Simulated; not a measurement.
# FeN2: one candidate structure, part 2 of 4

Where does FeN2 go from the start given, anatase type (I4_1/amd, No. 141)?

DFT PBE, scalar-relativistic, plane waves, PAW. The steps go on from the part before.

### Step 3. Rough relaxation on the coarse mesh

File input.yaml:

```yaml
crystal:
  lattice:
    - [-1.6750563855, 1.6750563855, 4.2104323519]
    - [1.6750563855, -1.6750563855, 4.2104323519]
    - [1.6750563855, 1.6750563855, -4.2104323519]
  atoms:
    - { symbol: Fe, position: [0.0, 0.0, 0.0] }
    - { symbol: Fe, position: [0.75, 0.25, 0.5] }
    - { symbol: "N", position: [0.2066, 0.2066, 0.0] }
    - { symbol: "N", position: [0.9566, 0.4566, 0.5] }
    - { symbol: "N", position: [0.5434, 0.0434, 0.5] }
    - { symbol: "N", position: [0.7934, 0.7934, 0.0] }
basis:
  ecutwfc: 420
kpoints:
  mp_grid: { grid: [8, 8, 8] }
hamiltonian:
  xc: pbe
scf:
  occupations: { method: gaussian, width: 0.1 }
  lower_state_search: "off"
output:
  forces: true
  stress: true
  eigenvalues: true
relax:
  adjacent_minimum: "off"
  f_tol: 0.04
  max_steps: 70
  cell: { stress_tol: 0.4 }
```

Command:

```console
$ dft run input.yaml --threads 1 --pin off --max-ram 2560MiB --backend cpu --events-out ev --progress --plain --runs-dir out
```

Standard output:

```text
Warning: RAYON_NUM_THREADS=1 ignored (pool sized by the plan → 1); use --threads N
basis.fft_grid_basis auto: the FFT boxes are laid along the combinations [[1, 0, 1], [0, 1, 1], [0, 0, 1]] of the cell's own vectors, 3.350, 3.350 and 4.831 Å long. The dense box has 24×24×36 points. Along the cell's own vectors, as sized, it would have 36×36×36, 2.25 times as many. Of the 16 symmetry operations that the crystal satisfies within crystal.symmetry.tolerance (time reversal apart; of a slab, those that keep its plane) the dense box along the cell's own vectors carries 16, and the one as laid loses 12 of those. basis.fft_grid_basis: typed keeps the cell's own vectors: state it where this run's energies or levels are differenced outside the engine with another run's, or held beside a run that keeps those vectors.
Engine: dft, aarch64-unknown-linux-gnu
Pseudopotentials: kind: paw
Pseudopotential: Fe, paw, valence charge 16, recommended cutoff 420 eV (normal), Fe.paw
Pseudopotential: N, paw, valence charge 5, recommended cutoff 420 eV (normal), N.paw
Functional definition: PBE
  parameter kappa = 0.804
  parameter beta = 0.06672455060314922
  exchange = pbe_x(kappa = kappa, mu = beta*pi^2/3)
  correlation = pbe_c(beta = beta)
Crystal: 6 atoms, lattice volume = 47.255 Å³
Basis set: ecut = 420 eV, 907 PW (Γ), FFT grids on a1+a3, a2+a3, a3, exchange–correlation on 48×48×72 points (8 copies of the dense FFT grid, shifted against one another)
Bands: 32, of which v1, the nominal top of the filled ones, is band 26 counted from 1 (25 counted from 0)
Symmetry: 16 space group operations
Space group: I41/amd (ITA 141), of the structure as read, at distance tolerance 3.6e-5 Å
k-points: 59 of 512
Non-local potential: Fe, projectors of the file, l = 0: 3, l = 1: 2, l = 2: 3, l = 3: 1
Non-local potential: N, projectors of the file, l = 0: 2, l = 1: 2, l = 2: 1
PAW form: soft (Blöchl's): semilocal exchange-correlation on the pseudo side does not see the compensation charge
PAW one-centre angular grid: Fe, 590 points (default); XC on 64 Gauss nodes
PAW one-centre angular grid: N, 110 points (default); XC on 64 Gauss nodes
Initial density: superposition of atomic densities (neutral atoms: chi_scale 0, normalization atom), corrected by the library's trained network
Initial wavefunctions: pseudopotential atomic-orbital guess
Functional: x = pbe(κ = 0.804, μ = 0.2195149727645171), c = pbe(β = 0.06672455060314922)
SCF iter   1: F=—  HF=-10488.699244 eV  |F-HF|=—  |Δ(HF+E_count)|=         —  Δρ=2.63e-2  dr2=1.33e-1  ethr=1.77e-3  ⟨swp⟩=5.6  Hψ=7618  notcnv=0
preconditioner: auto → LDOS  [metal: Δε(μ)=0.026 eV  Ē_g=8.789 eV  σ=0.100 eV  W_gap=0.15  n_scr=14 (ndim 8)  ℏωp=32.4 eV  f_vac=0.027  D(μ)=5.22/eV (n_scr^D=76)  β→1.0]
SCF iter   2: F=—  HF=-10488.685071 eV  |F-HF|=—  |Δ(HF+E_count)|=   1.42e-2  Δρ=9.14e-3  dr2=1.52e-2  ethr=2.55e-4  ⟨swp⟩=3.0  Hψ=4002  notcnv=0  defer=65
SCF iter   3: F=—  HF=-10488.681395 eV  |F-HF|=—  |Δ(HF+E_count)|=   3.68e-3  Δρ=4.28e-3  dr2=6.61e-3  ethr=2.93e-5  ⟨swp⟩=2.0  Hψ=3562  notcnv=0  defer=65
SCF iter   4: F=—  HF=-10488.680932 eV  |F-HF|=—  |Δ(HF+E_count)|=   4.63e-4  Δρ=1.37e-3  dr2=4.99e-4  ethr=1.27e-5  ⟨swp⟩=1.3  Hψ=1849  notcnv=0  defer=65
SCF iter   5: F=—  HF=-10488.680827 eV  |F-HF|=—  |Δ(HF+E_count)|=   1.05e-4  Δρ=7.09e-4  dr2=1.86e-4  ethr=9.59e-7  ⟨swp⟩=1.9  Hψ=2096  notcnv=0  defer=65
SCF iter   6: F=—  HF=-10488.680815 eV  |F-HF|=—  |Δ(HF+E_count)|=   1.15e-5  Δρ=1.07e-4  dr2=3.73e-6  ethr=3.58e-7  ⟨swp⟩=2.0  Hψ=2151  notcnv=0  defer=65
SCF iter   7: F=—  HF=-10488.680837 eV  |F-HF|=—  |Δ(HF+E_count)|=   2.11e-5  Δρ=1.02e-5  dr2=1.99e-8  ethr=1.92e-10  ⟨swp⟩=7.3  Hψ=9541  notcnv=0
SCF iter   8: F=-10488.680837 eV  HF=-10488.680837 eV  |F-HF|=1.37e-8  |Δ(HF+E_count)|=   1.13e-8  Δρ=7.16e-6  dr2=1.77e-8  ethr=3.83e-11  ⟨swp⟩=2.8  Hψ=6390  notcnv=0
SCF 1 converged in 8 iterations: F = -10488.680837 eV  dr2 = 1.77e-8
relax step   1: F+E_penalty+E_count = -10488.68083657 eV  Δ(F+E_penalty+E_count) = +0.000e0 eV  max|allowed force component| = 1.636e0 eV/Å  Δτ_max = 0.0000 Å  P = +88.279 GPa  Ω = 47.255 Å³  (8 SCF iters, dr2 threshold 1.00e-7 eV, accepted)
Crystal: 6 atoms, lattice volume = 52.354 Å³
Basis set: ecut = 420 eV, 1039 PW (Γ), FFT grids on a1+a3, a2+a3, a3, exchange–correlation on 48×48×72 points (8 copies of the dense FFT grid, shifted against one another)
Initial density: handed on by an earlier stage of this run
Initial wavefunctions: those handed on with the density
SCF iter   1: F=—  HF=-10490.743920 eV  |F-HF|=—  |Δ(HF+E_count)|=         —  Δρ=6.23e-2  dr2=1.73e0  ethr=3.10e-3  ⟨swp⟩=9.0  Hψ=8674  notcnv=0
preconditioner: auto → LDOS  [metal: Δε(μ)=0.025 eV  Ē_g=7.992 eV  σ=0.100 eV  W_gap=0.14  n_scr=14 (ndim 8)  ℏωp=30.8 eV  f_vac=0.087  D(μ)=6.47/eV (n_scr^D=102)  β→1.0]
SCF iter   2: F=—  HF=-10490.567383 eV  |F-HF|=—  |Δ(HF+E_count)|=   1.77e-1  Δρ=1.52e-2  dr2=4.65e-2  ethr=3.10e-3  ⟨swp⟩=2.0  Hψ=2615  notcnv=0  defer=54
SCF iter   3: F=—  HF=-10490.581186 eV  |F-HF|=—  |Δ(HF+E_count)|=   1.38e-2  Δρ=1.34e-2  dr2=6.63e-2  ethr=8.95e-5  ⟨swp⟩=2.2  Hψ=3679  notcnv=0  defer=54
SCF iter   4: F=—  HF=-10490.576445 eV  |F-HF|=—  |Δ(HF+E_count)|=   4.74e-3  Δρ=7.36e-3  dr2=2.30e-2  ethr=8.95e-5  ⟨swp⟩=2.2  Hψ=3013  notcnv=0  defer=54
SCF iter   5: F=—  HF=-10490.574877 eV  |F-HF|=—  |Δ(HF+E_count)|=   1.57e-3  Δρ=2.94e-3  dr2=3.34e-3  ethr=4.42e-5  ⟨swp⟩=1.0  Hψ=1916  notcnv=0  defer=52
SCF iter   6: F=—  HF=-10490.574493 eV  |F-HF|=—  |Δ(HF+E_count)|=   3.84e-4  Δρ=7.18e-4  dr2=2.23e-4  ethr=6.43e-6  ⟨swp⟩=1.4  Hψ=1959  notcnv=0  defer=52
SCF iter   7: F=—  HF=-10490.574540 eV  |F-HF|=—  |Δ(HF+E_count)|=   4.71e-5  Δρ=1.28e-4  dr2=4.84e-6  ethr=4.30e-7  ⟨swp⟩=2.3  Hψ=2666  notcnv=0  defer=52
SCF iter   8: F=—  HF=-10490.574541 eV  |F-HF|=—  |Δ(HF+E_count)|=   4.32e-7  Δρ=6.74e-5  dr2=2.09e-6  ethr=1.15e-9  ⟨swp⟩=8.4  Hψ=8699  notcnv=0
SCF iter   9: F=-10490.574540 eV  HF=-10490.574541 eV  |F-HF|=1.45e-7  |Δ(HF+E_count)|=   1.34e-7  Δρ=1.80e-5  dr2=1.55e-7  ethr=1.15e-9  ⟨swp⟩=3.4  Hψ=7068  notcnv=0
SCF 2 converged in 9 iterations: F = -10490.574540 eV  dr2 = 1.55e-7
relax step   2: F+E_penalty+E_count = -10490.57454042 eV  Δ(F+E_penalty+E_count) = -1.894e0 eV  max|allowed force component| = 6.786e-1 eV/Å  Δτ_max = 0.0060 Å  P = +37.881 GPa  Ω = 52.354 Å³  energy of the carried Pulay correction = -3.069e-2 eV  (9 SCF iters, dr2 threshold 6.00e-7 eV, accepted)
Crystal: 6 atoms, lattice volume = 56.994 Å³
Basis set: ecut = 420 eV, 1087 PW (Γ), FFT grids on a1+a3, a2+a3, a3, exchange–correlation on 48×48×72 points (8 copies of the dense FFT grid, shifted against one another)
iter 1 solved again at ethr=2.33e-3 eV; its pass at ethr=3.10e-3 eV (dr2=1.21e0 eV) is discarded
SCF iter   1: F=—  HF=-10491.276560 eV  |F-HF|=—  |Δ(HF+E_count)|=         —  Δρ=5.01e-2  dr2=1.24e0  ethr=2.33e-3  ⟨swp⟩=1.0  Hψ=11078  notcnv=0
preconditioner: auto → LDOS  [metal: Δε(μ)=0.004 eV  Ē_g=7.452 eV  σ=0.100 eV  W_gap=0.02  n_scr=14 (ndim 8)  ℏωp=29.5 eV  f_vac=0.093  D(μ)=7.02/eV (n_scr^D=102)  β→1.0]
SCF iter   2: F=—  HF=-10491.167813 eV  |F-HF|=—  |Δ(HF+E_count)|=   1.09e-1  Δρ=1.31e-2  dr2=3.84e-2  ethr=2.33e-3  ⟨swp⟩=2.0  Hψ=2881  notcnv=0
SCF iter   3: F=—  HF=-10491.177131 eV  |F-HF|=—  |Δ(HF+E_count)|=   9.32e-3  Δρ=1.39e-2  dr2=8.53e-2  ethr=7.38e-5  ⟨swp⟩=2.1  Hψ=3942  notcnv=0  defer=30
SCF iter   4: F=—  HF=-10491.171108 eV  |F-HF|=—  |Δ(HF+E_count)|=   6.02e-3  Δρ=5.32e-3  dr2=1.34e-2  ethr=7.38e-5  ⟨swp⟩=2.2  Hψ=3230  notcnv=0  defer=35
SCF iter   5: F=—  HF=-10491.170288 eV  |F-HF|=—  |Δ(HF+E_count)|=   8.20e-4  Δρ=1.70e-3  dr2=1.30e-3  ethr=2.57e-5  ⟨swp⟩=1.0  Hψ=1965  notcnv=0  defer=35
SCF iter   6: F=—  HF=-10491.170166 eV  |F-HF|=—  |Δ(HF+E_count)|=   1.22e-4  Δρ=4.44e-4  dr2=1.01e-4  ethr=2.50e-6  ⟨swp⟩=1.2  Hψ=1906  notcnv=0  defer=35
SCF iter   7: F=—  HF=-10491.170268 eV  |F-HF|=—  |Δ(HF+E_count)|=   1.02e-4  Δρ=1.40e-4  dr2=8.42e-6  ethr=1.94e-7  ⟨swp⟩=2.2  Hψ=2463  notcnv=0  defer=35
SCF iter   8: F=—  HF=-10491.170268 eV  |F-HF|=—  |Δ(HF+E_count)|=   4.53e-8  Δρ=5.93e-5  dr2=1.70e-6  ethr=1.62e-8  ⟨swp⟩=1.3  Hψ=1863  notcnv=0  defer=35
SCF iter   9: F=-10491.170268 eV  HF=-10491.170268 eV  |F-HF|=1.30e-7  |Δ(HF+E_count)|=   1.07e-7  Δρ=1.63e-5  dr2=1.32e-7  ethr=1.15e-9  ⟨swp⟩=5.7  Hψ=6447  notcnv=0
SCF 3 converged in 9 iterations: F = -10491.170268 eV  dr2 = 1.32e-7
relax step   3: F+E_penalty+E_count = -10491.17026772 eV  Δ(F+E_penalty+E_count) = -5.957e-1 eV  max|allowed force component| = 4.740e-2 eV/Å  Δτ_max = 0.0068 Å  P = +7.431 GPa  Ω = 56.994 Å³  energy of the carried Pulay correction = -5.603e-2 eV  (9 SCF iters, dr2 threshold 6.00e-7 eV, accepted)
[... from here on, the SCF cycles and remarks between the steps are left out ...]
relax step   4: F+E_penalty+E_count = -10491.19973970 eV  Δ(F+E_penalty+E_count) = -2.947e-2 eV  max|allowed force component| = 1.161e-1 eV/Å  Δτ_max = 0.0196 Å  P = -1.307 GPa  Ω = 58.881 Å³  energy of the carried Pulay correction = -6.571e-2 eV  (8 SCF iters, dr2 threshold 6.00e-7 eV, accepted)
relax step   5: F+E_penalty+E_count = -10491.20475063 eV  Δ(F+E_penalty+E_count) = -5.011e-3 eV  max|allowed force component| = 8.476e-2 eV/Å  Δτ_max = 0.0101 Å  P = -0.532 GPa  Ω = 58.813 Å³  energy of the carried Pulay correction = -6.537e-2 eV  (5 SCF iters, dr2 threshold 6.00e-7 eV, accepted)
relax step   6: F+E_penalty+E_count = -10491.20679134 eV  Δ(F+E_penalty+E_count) = -2.041e-3 eV  max|allowed force component| = 1.175e-2 eV/Å  Δτ_max = 0.0234 Å  P = -0.150 GPa  Ω = 58.925 Å³  energy of the carried Pulay correction = -6.593e-2 eV  (5 SCF iters, dr2 threshold 6.00e-7 eV, accepted)
relax step   7: F+E_penalty+E_count = -10491.44112201 eV  Δ(F+E_penalty+E_count) = -2.343e-1 eV  max|allowed force component| = 2.020e-2 eV/Å  Δτ_max = 0.0000 Å  P = +5.195 GPa  Ω = 58.925 Å³  stress off target by 7.35e0 GPa  SCF on the basis re-selected at this cell (its energy is not comparable with the rows above)  (8 SCF iters)
relax step   8: F+E_penalty+E_count = -10491.47048556 eV  Δ(F+E_penalty+E_count) = -2.936e-2 eV  max|allowed force component| = 4.399e-2 eV/Å  Δτ_max = 0.0245 Å  P = +1.116 GPa  Ω = 60.056 Å³  energy of the carried Pulay correction = -6.506e-3 eV  (6 SCF iters, dr2 threshold 6.00e-7 eV, accepted)
relax step   9: F+E_penalty+E_count = -10491.46975280 eV  Δ(F+E_penalty+E_count) = +7.328e-4 eV  max|allowed force component| = 3.846e-3 eV/Å  Δτ_max = 0.0083 Å  P = -0.328 GPa  Ω = 60.376 Å³  energy of the carried Pulay correction = -8.787e-3 eV  (6 SCF iters, dr2 threshold 6.00e-7 eV, accepted)
relax step  10: F+E_penalty+E_count = -10491.47146470 eV  Δ(F+E_penalty+E_count) = -1.712e-3 eV  max|allowed force component| = 9.663e-3 eV/Å  Δτ_max = 0.0056 Å  P = +0.076 GPa  Ω = 60.281 Å³  energy of the carried Pulay correction = -7.991e-3 eV  (5 SCF iters, dr2 threshold 6.00e-7 eV, accepted)
relax step  11: F+E_penalty+E_count = -10491.48166356 eV  Δ(F+E_penalty+E_count) = -1.020e-2 eV  max|allowed force component| = 1.296e-2 eV/Å  Δτ_max = 0.0000 Å  P = +0.161 GPa  Ω = 60.281 Å³  stress off target by 6.00e-1 GPa  SCF on the basis re-selected at this cell (its energy is not comparable with the rows above)  (7 SCF iters)
relax step  12: F+E_penalty+E_count = -10491.48188372 eV  Δ(F+E_penalty+E_count) = -2.202e-4 eV  max|allowed force component| = 1.435e-2 eV/Å  Δτ_max = 0.0047 Å  P = +0.042 GPa  Ω = 60.326 Å³  energy of the carried Pulay correction = -3.516e-4 eV  (5 SCF iters, dr2 threshold 6.00e-7 eV, accepted)
iter 1 solved again at ethr=1.13e-7 eV; its pass at ethr=3.10e-3 eV (dr2=5.89e-5 eV) is discarded
SCF iter   1: F=—  HF=-10491.481610 eV  |F-HF|=—  |Δ(HF+E_count)|=         —  Δρ=2.54e-4  dr2=9.10e-7  ethr=1.13e-7  ⟨swp⟩=3.3  Hψ=11929  notcnv=0
preconditioner: auto → LDOS  [metal: Δε(μ)=0.016 eV  Ē_g=7.267 eV  σ=0.100 eV  W_gap=0.09  n_scr=24 (ndim 8)  ℏωp=28.7 eV  f_vac=0.090  D(μ)=3.78/eV (n_scr^D=32)  β→1.0]
SCF iter   2: F=—  HF=-10491.482204 eV  |F-HF|=—  |Δ(HF+E_count)|=   5.93e-4  Δρ=5.84e-6  dr2=1.30e-8  ethr=1.75e-9  ⟨swp⟩=2.0  Hψ=2926  notcnv=0
SCF iter   3: F=—  HF=-10491.482204 eV  |F-HF|=—  |Δ(HF+E_count)|=   3.84e-9  Δρ=4.85e-6  dr2=1.08e-8  ethr=7.38e-12  ⟨swp⟩=6.9  Hψ=7955  notcnv=0
SCF iter   4: F=—  HF=-10491.482204 eV  |F-HF|=—  |Δ(HF+E_count)|=   1.33e-9  Δρ=2.89e-6  dr2=3.98e-9  ethr=2.08e-11  ⟨swp⟩=2.1  Hψ=2602  notcnv=0
SCF iter   5: F=-10491.482204 eV  HF=-10491.482204 eV  |F-HF|=2.00e-11  |Δ(HF+E_count)|=  9.64e-11  Δρ=4.67e-7  dr2=7.92e-11  ethr=7.38e-12  ⟨swp⟩=4.0  Hψ=5455  notcnv=0
SCF 13 converged in 5 iterations: F = -10491.482204 eV  dr2 = 7.92e-11
relax step  13: F+E_penalty+E_count = -10491.48220352 eV  Δ(F+E_penalty+E_count) = -3.198e-4 eV  max|allowed force component| = 1.388e-2 eV/Å  Δτ_max = 0.0000 Å  P = +0.045 GPa  Ω = 60.326 Å³  stress off target by 1.79e-1 GPa  SCF on the basis re-selected at this cell (its energy is not comparable with the rows above)  (5 SCF iters)
basis re-selected at this cell: Δ(F+E_penalty+E_count) = -3.198e-4 eV, ΔP = +0.003 GPa vs the last step (what re-selecting the basis moved, of the pressure what is left beyond the Pulay correction that the steps carried, after the strain that the cell walked since its last selection, with what the two solves' SCF thresholds leave and, on support functions, any second-order correction that the steps lacked; it is no measure of the basis error at this ecutwfc). This SCF's stress stands 1.79e-1 GPa from its target on what of the cell is left free (relax.cell.stress_tol is 4.00e-1 GPa) and its largest allowed force component is 1.39e-2 eV/Å (relax.f_tol is 4.00e-2 eV/Å): within both
SCF converged after 5 iterations
Free energy (F): -10491.482204 eV
Harris-Foulkes:  -10491.482204 eV  (|F-HF|=2.00e-11)
Internal energy: -10491.463310 eV  (E = F + TS)
E sigma→0 (E₀):  -10491.472757 eV
Entropy (-TS):   -0.018893 eV (-3.149 meV/atom)
Fermi energy:    9.840967 eV
--- Per-component energies (eV) ---
  E_band       = -694.976256
  E_kinetic    = 1212.801288
  E_local      = -6817.266680  (includes V_loc(G=0)·N_el)
  E_nonlocal   = 599.825374
  E_hartree    = 2779.870888
  E_xc         = -473.841467
  E_vxc        = -606.131788  (∫ρ·V_xc dr)
  E_paw        = -3222.652747  (= ΣΔE_a)
  E_vpaw       = -643.947433  (= ΣTr[D̂ρ^β])
  E_aug_tail   = 0.001649  (compensation charges beyond the density's cutoff)
  E_ewald      = -4570.201615
  E_smearing   = -0.018893  (= −TS)
  E_closure    = 0.000000  (closes the sum)
  Σ components = -10491.482204   (vs F -10491.482204, Δ=0.00e0)
--- Forces (eV/Å), atoms counted from 1 ---
  atom   1  Fe     0.00000000    -0.00000000     0.00000000
  atom   2  Fe     0.00000000    -0.00000000     0.00000000
  atom   3  N      0.00000000    -0.00000000     0.01387896
  atom   4  N     -0.00000000     0.00000000     0.01387896
  atom   5  N      0.00000000     0.00000000    -0.01387896
  atom   6  N     -0.00000000    -0.00000000    -0.01387896
  max |Σ_I F_I| component: 1.39e-17 eV/Å
--- Stress (GPa, compression-positive) ---
       -0.021151       0.000000      -0.000000
        0.000000      -0.021151       0.000000
       -0.000000      -0.000000       0.178688
  P = ⅓ Tr σ = 0.0455 GPa (0.455 kbar)
--- Band table (eV; the first three rows and the last of 59) ---
  k-point 0: bands = ["-78.1249", "-78.1183", "-44.1897", "-44.1897", "-44.1783", "-44.1783", "-44.1635", "-44.0992", "-6.9510", "-4.7355", "-3.8192", "-2.6972", "3.6771", "3.6771", "4.0140", "4.6243", "6.3012", "6.3012", "6.3930", "7.8231", "7.8231", "8.0009", "8.3398", "8.4610", "9.6092", "9.6092", "10.6687", "10.6687", "11.3550", "11.7367", "12.1756", "12.1756"]
  k-point 1: bands = ["-78.1246", "-78.1185", "-44.1908", "-44.1901", "-44.1822", "-44.1796", "-44.1583", "-44.1009", "-6.7351", "-4.6837", "-3.7336", "-2.8158", "3.3666", "3.6424", "4.0294", "4.6610", "5.9474", "6.5516", "6.5942", "7.3477", "7.5153", "7.6191", "8.5787", "8.7065", "9.7312", "9.9641", "10.2580", "10.2840", "10.9170", "11.5516", "11.7634", "12.5415"]
  k-point 2: bands = ["-78.1237", "-78.1190", "-44.1933", "-44.1909", "-44.1885", "-44.1830", "-44.1483", "-44.1061", "-6.1297", "-4.5281", "-3.6089", "-3.1239", "2.9791", "3.6451", "4.0068", "4.9177", "5.4317", "6.0159", "6.3529", "6.9018", "7.1863", "7.4860", "8.4829", "8.7735", "9.4518", "9.5928", "10.2663", "10.5600", "10.5835", "10.9101", "12.4624", "12.7880"]
  k-point 58: bands = ["-78.1216", "-78.1216", "-44.1931", "-44.1931", "-44.1750", "-44.1750", "-44.1314", "-44.1314", "-6.0363", "-6.0363", "-3.2116", "-3.2116", "3.7368", "3.7368", "4.4217", "4.4217", "6.3634", "6.3634", "7.4336", "7.4336", "8.0392", "8.0392", "8.1683", "8.1683", "9.6595", "9.6595", "10.9251", "10.9251", "10.9671", "10.9671", "12.1766", "12.1766"]
--- Relaxed structure (10 steps of the walk, 10 accepted, 3 SCFs on fresh bases) ---
  F+E_penalty+E_count = -10491.48220352 eV   max|allowed force component| = 1.388e-2 eV/Å   (the final SCF, on the basis selected at the relaxed cell)
  cell:  # Å, volume = 60.3262 Å³
    - [-1.7707839681032003, 1.7707839681032003, 4.809661526547624]
    - [1.7707839681032003, -1.7707839681032003, 4.809661526547624]
    - [1.7707839681032003, 1.7707839681032003, -4.809661526547624]
  atoms:
    - { symbol: Fe, position: [3.433383500378531e-20, 3.433383500378535e-20, 2.3317280123476694e-34] }
    - { symbol: Fe, position: [0.7499999999999999, 0.24999999999999992, 0.4999999999999999] }
    - { symbol: N, position: [0.19498277413345871, 0.19498277413345871, -1.3414160880573176e-34] }
    - { symbol: N, position: [0.9449827741334587, 0.44498277413345866, 0.49999999999999994] }
    - { symbol: N, position: [0.5550172258665412, 0.05501722586654132, 0.49999999999999994] }
    - { symbol: N, position: [0.8050172258665412, 0.8050172258665412, 3.0279300958920015e-34] }
```

Run time: 82 s. Hardware: 1 thread of Arm Neoverse V2, shared host; peak memory 0.38 GiB.

Relaxation path:

| step | E - E(step 1) (eV/cell) | largest force component (eV/Å) | pressure (GPa) | volume (Å³) |
| --- | --- | --- | --- | --- |
| 1 | 0.0000 | 1.6357 | 88.28 | 47.25 |
| 2 | -1.8937 | 0.6786 | 37.88 | 52.35 |
| 3 | -2.4894 | 0.0474 | 7.43 | 56.99 |
| 4 | -2.5189 | 0.1161 | -1.31 | 58.88 |
| 5 | -2.5239 | 0.0848 | -0.53 | 58.81 |
| 6 | -2.5260 | 0.0118 | -0.15 | 58.93 |
| 7 | -2.7603 | 0.0202 | 5.20 | 58.93 |
| 8 | -2.7896 | 0.0440 | 1.12 | 60.06 |
| 9 | -2.7889 | 0.0038 | -0.33 | 60.38 |
| 10 | -2.7906 | 0.0097 | 0.08 | 60.28 |
| 11 | -2.8008 | 0.0130 | 0.16 | 60.28 |
| 12 | -2.8010 | 0.0144 | 0.04 | 60.33 |
| 13 | -2.8014 | 0.0139 | 0.05 | 60.33 |

Step 1 is the start. Steps 7, 11, 13 each repeat the geometry before them on a plane-wave basis chosen anew, so the energy can jump there without any move.

Lengths and angles in the start's conventional setting:

|  | before | after | change |
| --- | --- | --- | --- |
| a (Å) | 3.350 | 3.542 | +5.7 % |
| b (Å) | 3.350 | 3.542 | +5.7 % |
| c (Å) | 8.421 | 9.619 | +14.2 % |
| volume (Å³/atom) | 7.88 | 10.05 | +27.7 % |
| shortest distance (Å) | 1.714 | 1.848 | +7.8 % |
| space group (0.01 Å) | I4_1/amd | I4_1/amd | same |

Forces and stress were held to the start's 16 operations: a distortion of lower symmetry was not tested.

(Part 2 of 4 ends here.)
